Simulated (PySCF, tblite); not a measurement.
# C5H5NS: protonation, NMR shifts, part 2 of 4

tblite 0.8.0 and PySCF 2.14.0. Atoms count from 0.

## 12. Single point (C₅H₆NS+, S=C1CC=CC=[NH+]1, multiplicity 1): PBE0-D3(BJ)/def2-TZVP

Geometry: GFN2-xTB.

Job settings and geometry (Å):

```
{"job": {"kind": "sp", "xc": "PBE0", "basis": "def2-TZVP", "d3": "d3bj", "grid": 2}, "charge": 1, "multiplicity": 1}
S      2.991053     0.098198     0.150898
C      1.384857     0.087141    -0.089898
C      0.539395     1.304011    -0.313431
C     -0.904434     1.099338    -0.097437
C     -1.439072    -0.139950     0.045691
C     -0.587434    -1.263722     0.028401
N      0.715234    -1.131796    -0.075338
H      0.913384     2.142167     0.288173
H     -1.530270     1.979773    -0.062499
H     -2.497379    -0.290270     0.184851
H     -0.992022    -2.262487     0.132537
H      1.323034    -1.948939    -0.000498
H      0.683188     1.648475    -1.351190
```

What it wrote:

```text
coarse grid: 11840 points
cycle   1  E = -646.4097644312  dE =  1.568e+00  |g| = 4.940e-01  |ddm| = 2.992e+00
cycle   2  E = -645.4880242829  dE =  9.217e-01  |g| = 1.672e+00  |ddm| = 2.058e+00
cycle   3  E = -646.4689639141  dE = -9.809e-01  |g| = 2.900e-01  |ddm| = 1.819e+00
cycle   4  E = -646.4907786008  dE = -2.181e-02  |g| = 1.051e-01  |ddm| = 3.484e-01
cycle   5  E = -646.4934377894  dE = -2.659e-03  |g| = 4.441e-02  |ddm| = 1.136e-01
cycle   6  E = -646.4938342074  dE = -3.964e-04  |g| = 1.082e-02  |ddm| = 3.104e-02
cycle   7  E = -646.4938660950  dE = -3.189e-05  |g| = 5.154e-03  |ddm| = 1.605e-02
cycle   8  E = -646.4938738467  dE = -7.752e-06  |g| = 1.776e-03  |ddm| = 5.717e-03
final grid: 111016 points
cycle   9  E = -646.4789666852  dE = -4.266e-05  |g| = 1.289e-02  |ddm| = 7.746e-02
cycle  10  E = -646.4788274613  dE =  1.392e-04  |g| = 2.551e-02  |ddm| = 3.432e-02
cycle  11  E = -646.4790059668  dE = -1.785e-04  |g| = 2.645e-03  |ddm| = 2.668e-02
cycle  12  E = -646.4790077068  dE = -1.740e-06  |g| = 6.461e-04  |ddm| = 2.573e-03
cycle  13  E = -646.4790078079  dE = -1.012e-07  |g| = 2.268e-04  |ddm| = 6.893e-04
cycle  14  E = -646.4790078208  dE = -1.288e-08  |g| = 8.115e-05  |ddm| = 2.034e-04
cycle  15  E = -646.4790078227  dE = -1.888e-09  |g| = 2.308e-05  |ddm| = 1.033e-04
converged SCF energy = -646.4790078227
```

Run time: 33 s. Hardware: 1 thread of Arm Neoverse N1, shared host; peak memory 0.75 GiB.

## 13. Optimising the geometry with GFN2-xTB

This step treats C5H6NS+ (triplet).

Job settings and geometry (Å):

```
{"job": {"kind": "relax", "xc": "GFN2-xTB", "basis": "xTB"}, "charge": 1, "multiplicity": 3}
S      3.007300     0.092100     0.145600
C      1.374100     0.095800    -0.112900
C      0.556800     1.296400    -0.310200
C     -0.906900     1.114000    -0.118000
C     -1.442300    -0.143800     0.057000
C     -0.598400    -1.265400     0.019600
N      0.715700    -1.126000    -0.086300
H      0.924800     2.151200     0.293200
H     -1.521300     1.972900    -0.063700
H     -2.506700    -0.292900     0.190200
H     -0.998900    -2.266500     0.125700
H      1.314600    -1.955700    -0.000600
H      0.672000     1.650800    -1.334600
```

What it wrote:

```text
step      E/eV     max force
  0    -527.94387    2.898
  1    -528.06735    1.244
  2    -528.09217    0.407
  3    -528.10140    0.282
  4    -528.10987    0.280
  5    -528.11490    0.245
  6    -528.11927    0.187
  7    -528.12259    0.173
  8    -528.12624    0.182
  9    -528.12965    0.157
 10    -528.13183    0.095
 11    -528.13288    0.084
 12    -528.13365    0.081
 13    -528.13448    0.079
 14    -528.13519    0.069
 15    -528.13571    0.065
 16    -528.13618    0.065
 17    -528.13671    0.064
 18    -528.13726    0.062
 19    -528.13769    0.063
 20    -528.13805    0.067
 21    -528.13846    0.066
 22    -528.13893    0.062
 23    -528.13928    0.044
 24    -528.13947    0.035
 25    -528.13960    0.033
 26    -528.13977    0.040
 27    -528.13996    0.039
 28    -528.14011    0.034
 29    -528.14021    0.029
 30    -528.14031    0.033
 31    -528.14049    0.045
 32    -528.14076    0.049
 33    -528.14107    0.056
 34    -528.14135    0.046
 35    -528.14160    0.045
 36    -528.14187    0.050
 37    -528.14218    0.047
 38    -528.14247    0.054
 39    -528.14274    0.064
 40    -528.14309    0.062
 41    -528.14356    0.069
 42    -528.14408    0.064
 43    -528.14456    0.068
 44    -528.14499    0.086
 45    -528.14546    0.088
 46    -528.14601    0.069
 47    -528.14644    0.044
 48    -528.14669    0.039
 49    -528.14687    0.041
 50    -528.14696    0.030
 51    -528.14704    0.021
 52    -528.14708    0.011
 53    -528.14710    0.009
```

Along the way: (not every step is listed)

```tsv
step	energy from step 0 (eV)	largest force (eV/Å)
0	0.0000	2.8978
1	-0.1235	1.2445
2	-0.1483	0.4071
3	-0.1575	0.2823
4	-0.1660	0.2796
5	-0.1710	0.2453
6	-0.1754	0.1871
7	-0.1787	0.1728
8	-0.1824	0.1824
12	-0.1898	0.0810
16	-0.1923	0.0649
20	-0.1942	0.0665
24	-0.1956	0.0353
28	-0.1962	0.0341
32	-0.1969	0.0489
36	-0.1980	0.0497
40	-0.1992	0.0620
44	-0.2011	0.0859
48	-0.2028	0.0393
49	-0.2030	0.0415
50	-0.2031	0.0303
51	-0.2032	0.0213
52	-0.2032	0.0112
53	-0.2032	0.0091
```

Distances of close pairs at the start and the end, largest changes first:

```tsv
bond	before (Å)	after (Å)	change (Å)
C1–N6	1.388	1.331	-0.058
S0–C1	1.654	1.694	+0.041
C1–C2	1.466	1.504	+0.038
C5–N6	1.326	1.352	+0.026
C3–H8	1.057	1.079	+0.022
C3–C4	1.378	1.359	-0.020
C2–H12	1.090	1.101	+0.011
N6–H11	1.027	1.018	-0.009
```

The final coordinates are the input of the step that follows.

## 14. Harmonic vibrations with GFN2-xTB

Job settings and geometry (Å):

```
{"job": {"kind": "ir", "xc": "GFN2-xTB", "basis": "xTB"}, "charge": 1, "multiplicity": 3}
S      3.035984     0.140861    -0.237586
C      1.346953     0.041051    -0.146562
C      0.555990     1.315470    -0.255563
C     -0.913054     1.086200    -0.158886
C     -1.451183    -0.150003     0.008000
C     -0.619082    -1.275077     0.098879
N      0.721775    -1.121972     0.017486
H      0.879047     2.023134     0.523796
H     -1.537305     1.963209    -0.231696
H     -2.517886    -0.289175     0.072836
H     -0.999033    -2.273008     0.230796
H      1.294098    -1.961054     0.086454
H      0.794454     1.823276    -1.203149
```

What it wrote:

```text
mode    cm-1     km/mol
  1      64.7      2.66
  2     226.9      0.22
  3     240.6      2.57
  4     384.8      5.01
  5     400.9      0.29
  6     489.4      5.16
  7     542.7      1.14
  8     679.6    100.44
  9     692.9      3.98
 10     752.5      0.24
 11     772.7     47.71
 12     887.7      0.79
 13     896.4      0.45
 14     899.3      0.01
 15     986.1     12.33
 16    1016.7     15.59
 17    1059.5     24.20
 18    1099.6      2.23
 19    1152.1      0.09
 20    1169.9      6.89
 21    1271.6      6.38
 22    1293.8     12.65
 23    1322.1      3.72
 24    1377.8     62.09
 25    1382.3     17.02
 26    1442.9     38.02
 27    1531.1      7.86
 28    2837.9      4.08
 29    2890.1      7.65
 30    3095.4     17.74
 31    3120.3      9.44
 32    3132.8     27.21
 33    3321.6     67.75
ZPE 253.816  H(298)-E 273.429  G(298)-E 170.459 kJ/mol  S 345.36 J/(mol K)
```

The strongest bands and the atoms that carry them (share of the mass-weighted mode):

```tsv
cm⁻¹	km/mol	atoms
680	100.4	H10 43 %, H8 20 %
773	47.7	H11 62 %, N6 14 %, H10 14 %
1060	24.2	C5 27 %, H9 16 %, C1 15 %
1378	62.1	C5 28 %, C4 23 %, H7 13 %, H12 13 %
1443	38.0	N6 29 %, C1 29 %, C3 11 %
3095	17.7	H8 90 %
3133	27.2	H10 82 %
3322	67.8	H11 93 %
```

## 15. Single point (C₅H₆NS+ (triplet)): PBE0-D3(BJ)/def2-TZVP

Geometry: GFN2-xTB.

The job, as its differences from that of step 14:

```diff
@@ -1,2 +1,2 @@
-{"job": {"kind": "ir", "xc": "GFN2-xTB", "basis": "xTB"}, "charge": 1, "multiplicity": 3}
+{"job": {"kind": "sp", "xc": "PBE0", "basis": "def2-TZVP", "d3": "d3bj", "grid": 2}, "charge": 1, "multiplicity": 3}
 S      3.035984     0.140861    -0.237586
```

What it wrote:

```text
coarse grid: 11840 points
cycle   1  E = -646.3872558266  dE =  1.520e+00  |g| = 3.058e-01  |ddm| = 2.161e+00
cycle   2  E = -646.2675209000  dE =  1.197e-01  |g| = 5.654e-01  |ddm| = 7.929e-01
cycle   3  E = -646.4447721497  dE = -1.773e-01  |g| = 6.181e-02  |ddm| = 5.063e-01
cycle   4  E = -646.4464487000  dE = -1.677e-03  |g| = 4.510e-02  |ddm| = 7.879e-02
cycle   5  E = -646.4475837915  dE = -1.135e-03  |g| = 1.375e-02  |ddm| = 3.745e-02
cycle   6  E = -646.4477729202  dE = -1.891e-04  |g| = 8.995e-03  |ddm| = 1.760e-02
cycle   7  E = -646.4478584016  dE = -8.548e-05  |g| = 4.448e-03  |ddm| = 1.296e-02
cycle   8  E = -646.4478839163  dE = -2.551e-05  |g| = 2.350e-03  |ddm| = 8.161e-03
cycle   9  E = -646.4478891702  dE = -5.254e-06  |g| = 8.422e-04  |ddm| = 3.150e-03
final grid: 111016 points
cycle  10  E = -646.4333066663  dE = -5.902e-05  |g| = 6.487e-03  |ddm| = 5.314e-02
cycle  11  E = -646.4332813013  dE =  2.537e-05  |g| = 9.279e-03  |ddm| = 1.217e-02
cycle  12  E = -646.4333260455  dE = -4.474e-05  |g| = 1.013e-03  |ddm| = 7.985e-03
cycle  13  E = -646.4333265232  dE = -4.777e-07  |g| = 4.474e-04  |ddm| = 9.498e-04
cycle  14  E = -646.4333266583  dE = -1.351e-07  |g| = 1.437e-04  |ddm| = 4.666e-04
cycle  15  E = -646.4333267030  dE = -4.473e-08  |g| = 9.924e-05  |ddm| = 3.570e-04
cycle  16  E = -646.4333267193  dE = -1.623e-08  |g| = 4.926e-05  |ddm| = 2.086e-04
cycle  17  E = -646.4333267255  dE = -6.267e-09  |g| = 2.705e-05  |ddm| = 1.937e-04
converged SCF energy = -646.4333267255
```

Wall time 69 s (1 thread of Arm Neoverse N1, shared host); peak memory 0.8 GiB.

## 16. Single point (C₅H₆NS+, S=C1CC=CC=[NH+]1, multiplicity 1): PBE0-D3(BJ)/def2-TZVP in 1,4-dioxane

Geometry: GFN2-xTB.

Job settings and geometry (Å):

```
{"job": {"kind": "sp", "xc": "PBE0", "basis": "def2-TZVP", "d3": "d3bj", "grid": 2, "solvent": "1,4-dioxane"}, "charge": 1, "multiplicity": 1}
S      2.991053     0.098198     0.150898
C      1.384857     0.087141    -0.089898
C      0.539395     1.304011    -0.313431
C     -0.904434     1.099338    -0.097437
C     -1.439072    -0.139950     0.045691
C     -0.587434    -1.263722     0.028401
N      0.715234    -1.131796    -0.075338
H      0.913384     2.142167     0.288173
H     -1.530270     1.979773    -0.062499
H     -2.497379    -0.290270     0.184851
H     -0.992022    -2.262487     0.132537
H      1.323034    -1.948939    -0.000498
H      0.683188     1.648475    -1.351190
```

What it wrote:

```text
final grid: 111016 points
cycle   1  E = -646.5297924000  dE =  4.817e-05  |g| = 5.148e-02  |ddm| = 3.589e-01
cycle   2  E = -646.5273611774  dE =  2.431e-03  |g| = 1.072e-01  |ddm| = 1.506e-01
cycle   3  E = -646.5306166007  dE = -3.255e-03  |g| = 6.627e-03  |ddm| = 9.592e-02
cycle   4  E = -646.5306283604  dE = -1.176e-05  |g| = 2.421e-03  |ddm| = 8.186e-03
cycle   5  E = -646.5306296773  dE = -1.317e-06  |g| = 5.698e-04  |ddm| = 2.482e-03
cycle   6  E = -646.5306297391  dE = -6.183e-08  |g| = 3.093e-04  |ddm| = 6.683e-04
cycle   7  E = -646.5306297598  dE = -2.062e-08  |g| = 8.707e-05  |ddm| = 2.735e-04
cycle   8  E = -646.5306297619  dE = -2.133e-09  |g| = 2.400e-05  |ddm| = 9.490e-05
converged SCF energy = -646.5306297619
```

Wall time 29 s (1 thread of Arm Neoverse N1, shared host); peak memory 0.8 GiB.

## 17. Optimising the geometry with GFN2-xTB

This step treats C₅H₆NS+, `S=C1C=CCC=[NH+]1`.

Job settings and geometry (Å):

```
{"job": {"kind": "relax", "xc": "GFN2-xTB", "basis": "xTB"}, "charge": 1, "multiplicity": 1}
S      3.021300     0.172500    -0.019600
C      1.343100     0.137200    -0.033100
C      0.518400     1.260100    -0.015700
C     -0.853100     1.144400    -0.034500
C     -1.439600    -0.165100     0.013200
C     -0.629300    -1.247600     0.001300
N      0.723000    -1.087700    -0.007000
H      0.988500     2.243700    -0.024500
H     -1.481500     1.992100    -0.022300
H     -2.515400    -0.281900     0.012400
H     -0.997600    -2.263200     0.015300
H      1.327000    -1.907200     0.010300
H     -1.342600    -0.104300    -1.034900
```

What it wrote:

```text
step      E/eV     max force
  0    -527.73922    5.737
  1    -528.25004    2.885
  2    -528.51312    1.862
  3    -528.77599    1.247
  4    -528.88408    1.242
  5    -528.96881    0.845
  6    -529.05270    0.743
  7    -529.10537    0.616
  8    -529.16016    0.519
  9    -529.18789    0.385
 10    -529.20804    0.403
 11    -529.23133    0.343
 12    -529.25376    0.361
 13    -529.26662    0.314
 14    -529.27358    0.210
 15    -529.27825    0.140
 16    -529.28169    0.123
 17    -529.28405    0.157
 18    -529.28584    0.172
 19    -529.28807    0.159
 20    -529.29120    0.155
 21    -529.29453    0.175
 22    -529.29717    0.145
 23    -529.29921    0.134
 24    -529.30124    0.132
 25    -529.30364    0.126
 26    -529.30589    0.123
 27    -529.30737    0.085
 28    -529.30825    0.067
 29    -529.30896    0.072
 30    -529.30968    0.101
 31    -529.31037    0.074
 32    -529.31106    0.081
 33    -529.31187    0.097
 34    -529.31294    0.104
 35    -529.31424    0.132
 36    -529.31547    0.106
 37    -529.31668    0.131
 38    -529.31787    0.146
 39    -529.31934    0.120
 40    -529.32105    0.136
 41    -529.32278    0.100
 42    -529.32431    0.084
 43    -529.32539    0.083
 44    -529.32617    0.077
 45    -529.32692    0.116
 46    -529.32749    0.044
 47    -529.32794    0.034
 48    -529.32808    0.021
 49    -529.32812    0.017
 50    -529.32817    0.018
 51    -529.32823    0.018
 52    -529.32828    0.024
 53    -529.32833    0.027
 54    -529.32836    0.020
 55    -529.32840    0.017
 56    -529.32842    0.015
 57    -529.32844    0.013
 58    -529.32846    0.013
 59    -529.32848    0.013
 60    -529.32850    0.013
 61    -529.32851    0.007
```

The steps of the relaxation: (not every step is listed)

```tsv
step	energy from step 0 (eV)	largest force (eV/Å)
0	0.0000	5.7372
1	-0.5108	2.8854
2	-0.7739	1.8616
3	-1.0368	1.2467
4	-1.1449	1.2419
5	-1.2296	0.8445
6	-1.3135	0.7432
7	-1.3661	0.6156
8	-1.4209	0.5188
12	-1.5145	0.3610
16	-1.5425	0.1231
20	-1.5520	0.1549
24	-1.5620	0.1321
28	-1.5690	0.0672
32	-1.5718	0.0810
36	-1.5762	0.1057
40	-1.5818	0.1360
44	-1.5870	0.0772
48	-1.5889	0.0207
52	-1.5891	0.0245
56	-1.5892	0.0153
57	-1.5892	0.0133
58	-1.5892	0.0135
59	-1.5893	0.0135
60	-1.5893	0.0133
61	-1.5893	0.0066
```

Close pairs (by a distance rule), those that changed most:

```tsv
bond	before (Å)	after (Å)	change (Å)
C4–C5	1.352	1.465	+0.112
C5–N6	1.362	1.287	-0.075
C3–C4	1.436	1.491	+0.055
C4–H12	1.054	1.101	+0.047
S0–C1	1.679	1.633	-0.046
C1–C2	1.393	1.438	+0.044
C1–N6	1.373	1.411	+0.038
C2–C3	1.376	1.340	-0.037
```

The next job starts from the end point, and lists it.

## 18. Infrared spectrum with GFN2-xTB

Job settings and geometry (Å):

```
{"job": {"kind": "ir", "xc": "GFN2-xTB", "basis": "xTB"}, "charge": 1, "multiplicity": 1}
S      3.011064     0.135489     0.259305
C      1.388205     0.145880     0.078780
C      0.535007     1.300063    -0.006135
C     -0.791546     1.182589    -0.154036
C     -1.461438    -0.146431    -0.239089
C     -0.531097    -1.273648    -0.145783
N      0.736904    -1.103572    -0.004062
H      1.018483     2.262236     0.054609
H     -1.423747     2.054575    -0.217003
H     -2.231967    -0.246453     0.541379
H     -0.920887    -2.285233    -0.197316
H      1.377006    -1.900639     0.060455
H     -2.043816    -0.231878    -1.170118
```

What it wrote:

```text
mode    cm-1     km/mol
  1      85.0      0.01
  2     241.2      0.71
  3     281.2      7.37
  4     323.3      0.00
  5     422.5      0.04
  6     531.3     46.87
  7     569.3      1.49
  8     717.5     96.40
  9     718.2      0.47
 10     785.2      3.53
 11     882.9     14.38
 12     915.2     15.24
 13     917.2      0.42
 14     928.1      0.29
 15     946.9     50.65
 16    1017.7     18.67
 17    1052.1      1.37
 18    1056.7      0.26
 19    1155.7      7.50
 20    1184.6      5.72
 21    1245.3      3.48
 22    1286.0     10.01
 23    1319.4    251.01
 24    1348.2     40.77
 25    1359.3     16.69
 26    1584.0      1.80
 27    1639.0    230.96
 28    2851.4     23.93
 29    2905.4     30.09
 30    3032.5     14.81
 31    3103.1      4.48
 32    3117.8      8.34
 33    3232.0     62.10
ZPE 255.733  H(298)-E 274.852  G(298)-E 175.521 kJ/mol  S 333.16 J/(mol K)
```

The strongest bands and the atoms that carry them (share of the mass-weighted mode):

```tsv
cm⁻¹	km/mol	atoms
531	46.9	C1 35 %, H9 12 %, H12 12 %
718	96.4	H10 24 %, C1 21 %, H11 16 %
947	50.6	C4 33 %, C3 16 %, C5 11 %, H10 10 %
1319	251.0	H12 42 %, H9 42 %
1348	40.8	C4 29 %, C5 12 %
1639	231.0	C3 31 %, C2 29 %, C5 19 %, N6 14 %
2905	30.1	H9 49 %, H12 46 %
3232	62.1	H11 93 %
```

## 19. Single point (C₅H₆NS+, S=C1C=CCC=[NH+]1, multiplicity 1): PBE0-D3(BJ)/def2-TZVP

Geometry: GFN2-xTB.

The job, as its differences from that of step 18:

```diff
@@ -1,2 +1,2 @@
-{"job": {"kind": "ir", "xc": "GFN2-xTB", "basis": "xTB"}, "charge": 1, "multiplicity": 1}
+{"job": {"kind": "sp", "xc": "PBE0", "basis": "def2-TZVP", "d3": "d3bj", "grid": 2}, "charge": 1, "multiplicity": 1}
 S      3.011064     0.135489     0.259305
```

What it wrote:

```text
coarse grid: 11840 points
cycle   1  E = -646.4062326737  dE =  1.578e+00  |g| = 4.930e-01  |ddm| = 3.115e+00
cycle   2  E = -644.7740488724  dE =  1.632e+00  |g| = 1.901e+00  |ddm| = 2.243e+00
cycle   3  E = -646.4533866296  dE = -1.679e+00  |g| = 3.593e-01  |ddm| = 2.288e+00
cycle   4  E = -646.4888229912  dE = -3.544e-02  |g| = 1.192e-01  |ddm| = 3.465e-01
cycle   5  E = -646.4907210677  dE = -1.898e-03  |g| = 8.301e-02  |ddm| = 1.481e-01
cycle   6  E = -646.4924965739  dE = -1.776e-03  |g| = 1.214e-02  |ddm| = 5.917e-02
cycle   7  E = -646.4925300436  dE = -3.347e-05  |g| = 4.863e-03  |ddm| = 1.468e-02
cycle   8  E = -646.4925347201  dE = -4.677e-06  |g| = 1.640e-03  |ddm| = 3.417e-03
final grid: 111016 points
cycle   9  E = -646.4780812695  dE = -3.678e-05  |g| = 1.324e-02  |ddm| = 8.303e-02
cycle  10  E = -646.4779136042  dE =  1.677e-04  |g| = 2.678e-02  |ddm| = 3.396e-02
cycle  11  E = -646.4781251891  dE = -2.116e-04  |g| = 2.478e-03  |ddm| = 2.675e-02
cycle  12  E = -646.4781268649  dE = -1.676e-06  |g| = 5.906e-04  |ddm| = 2.378e-03
cycle  13  E = -646.4781269324  dE = -6.752e-08  |g| = 1.699e-04  |ddm| = 4.235e-04
cycle  14  E = -646.4781269381  dE = -5.680e-09  |g| = 5.786e-05  |ddm| = 1.273e-04
converged SCF energy = -646.4781269381
```

Run time: 31 s. Hardware: 1 thread of Arm Neoverse N1, shared host; peak memory 0.75 GiB.

## 20. Optimising the geometry with GFN2-xTB

This step treats C5H6NS+ (triplet).

Job settings and geometry (Å):

```
{"job": {"kind": "relax", "xc": "GFN2-xTB", "basis": "xTB"}, "charge": 1, "multiplicity": 3}
S      3.027300     0.129400     0.254000
C      1.377500     0.154500     0.055800
C      0.552500     1.292500    -0.002900
C     -0.794000     1.197200    -0.174600
C     -1.464700    -0.150300    -0.227800
C     -0.542100    -1.275400    -0.154600
N      0.737300    -1.097700    -0.015100
H      1.029900     2.271300     0.059600
H     -1.414700     2.047700    -0.218200
H     -2.241300    -0.249100     0.546700
H     -0.927800    -2.289200    -0.204200
H      1.368600    -1.907400     0.060300
H     -2.055000    -0.229500    -1.153500
```

What it wrote:

```text
step      E/eV     max force
  0    -527.89933    2.393
  1    -528.00686    0.681
  2    -528.01728    0.320
  3    -528.02328    0.200
  4    -528.02894    0.225
  5    -528.03213    0.158
  6    -528.03410    0.129
  7    -528.03585    0.113
  8    -528.03720    0.103
  9    -528.03797    0.074
 10    -528.03831    0.040
 11    -528.03854    0.040
 12    -528.03875    0.038
 13    -528.03888    0.030
 14    -528.03894    0.018
 15    -528.03897    0.017
 16    -528.03900    0.019
 17    -528.03903    0.014
 18    -528.03904    0.006
```

Along the way:

```tsv
step	energy from step 0 (eV)	largest force (eV/Å)
0	0.0000	2.3931
1	-0.1075	0.6807
2	-0.1180	0.3197
3	-0.1240	0.2002
4	-0.1296	0.2249
5	-0.1328	0.1585
6	-0.1348	0.1290
7	-0.1365	0.1129
8	-0.1379	0.1027
9	-0.1386	0.0744
10	-0.1390	0.0399
11	-0.1392	0.0395
12	-0.1394	0.0380
13	-0.1395	0.0300
14	-0.1396	0.0185
15	-0.1396	0.0167
16	-0.1397	0.0190
17	-0.1397	0.0141
18	-0.1397	0.0062
```

Distances of close pairs at the start and the end, largest changes first:

```tsv
bond	before (Å)	after (Å)	change (Å)
C1–N6	1.408	1.358	-0.051
S0–C1	1.662	1.712	+0.050
C3–H8	1.054	1.079	+0.025
C4–C5	1.457	1.481	+0.024
C1–C2	1.407	1.430	+0.023
C5–N6	1.299	1.317	+0.018
C3–C4	1.506	1.491	-0.015
C2–C3	1.361	1.347	-0.013
```

The final coordinates are the input of the step that follows.

## 21. Infrared spectrum with GFN2-xTB

Job settings and geometry (Å):

```
{"job": {"kind": "ir", "xc": "GFN2-xTB", "basis": "xTB"}, "charge": 1, "multiplicity": 3}
S      3.063647     0.208305     0.256446
C      1.364621     0.109744     0.069961
C      0.546069     1.279276    -0.009400
C     -0.789141     1.171666    -0.155307
C     -1.486645    -0.143785    -0.239194
C     -0.543335    -1.282492    -0.150346
N      0.753645    -1.099992    -0.007977
H      1.030864     2.240071     0.050475
H     -1.402623     2.057393    -0.216537
H     -2.250443    -0.221694     0.551965
H     -0.913640    -2.294182    -0.201659
H      1.352307    -1.922532     0.048143
H     -2.071932    -0.207827    -1.171040
```

What it wrote:

```text
mode    cm-1     km/mol
  1      90.9      0.09
  2     227.1      0.11
  3     238.5      1.38
  4     330.9      2.01
  5     402.0      0.46
  6     509.4     22.88
  7     568.5      0.80
  8     661.1     22.34
  9     661.9     61.33
 10     756.7     10.30
 11     810.8     40.48
 12     896.1      0.38
 13     897.9      0.70
 14     930.1      5.80
 15     952.3     22.85
 16    1005.1     40.87
 17    1072.6     43.36
 18    1083.8      0.37
 19    1143.3      0.12
 20    1202.5      4.80
 21    1268.7      0.67
 22    1311.0     42.14
 23    1334.4     11.40
 24    1376.7     75.80
 25    1379.9     96.01
 26    1475.9     53.57
 27    1570.4    116.16
 28    2820.1      5.46
 29    2879.6      7.51
 30    3096.3      9.66
 31    3100.6     28.24
 32    3118.9      5.75
 33    3310.2     63.76
ZPE 254.112  H(298)-E 273.674  G(298)-E 170.749 kJ/mol  S 345.21 J/(mol K)
```

Which atoms move in the most intense modes:

```tsv
cm⁻¹	km/mol	atoms
662	61.3	H10 41 %, C1 10 %
1073	43.4	C1 63 %
1311	42.1	C1 37 %, H11 14 %, C2 12 %
1377	75.8	H12 20 %, H9 20 %, C5 15 %, H11 12 %
1380	96.0	H12 26 %, H9 26 %, H11 15 %, N6 12 %
1476	53.6	C5 42 %, N6 34 %
1570	116.2	C3 44 %, C2 35 %
3310	63.8	H11 93 %
```

(Part 2 of 4 ends here.)
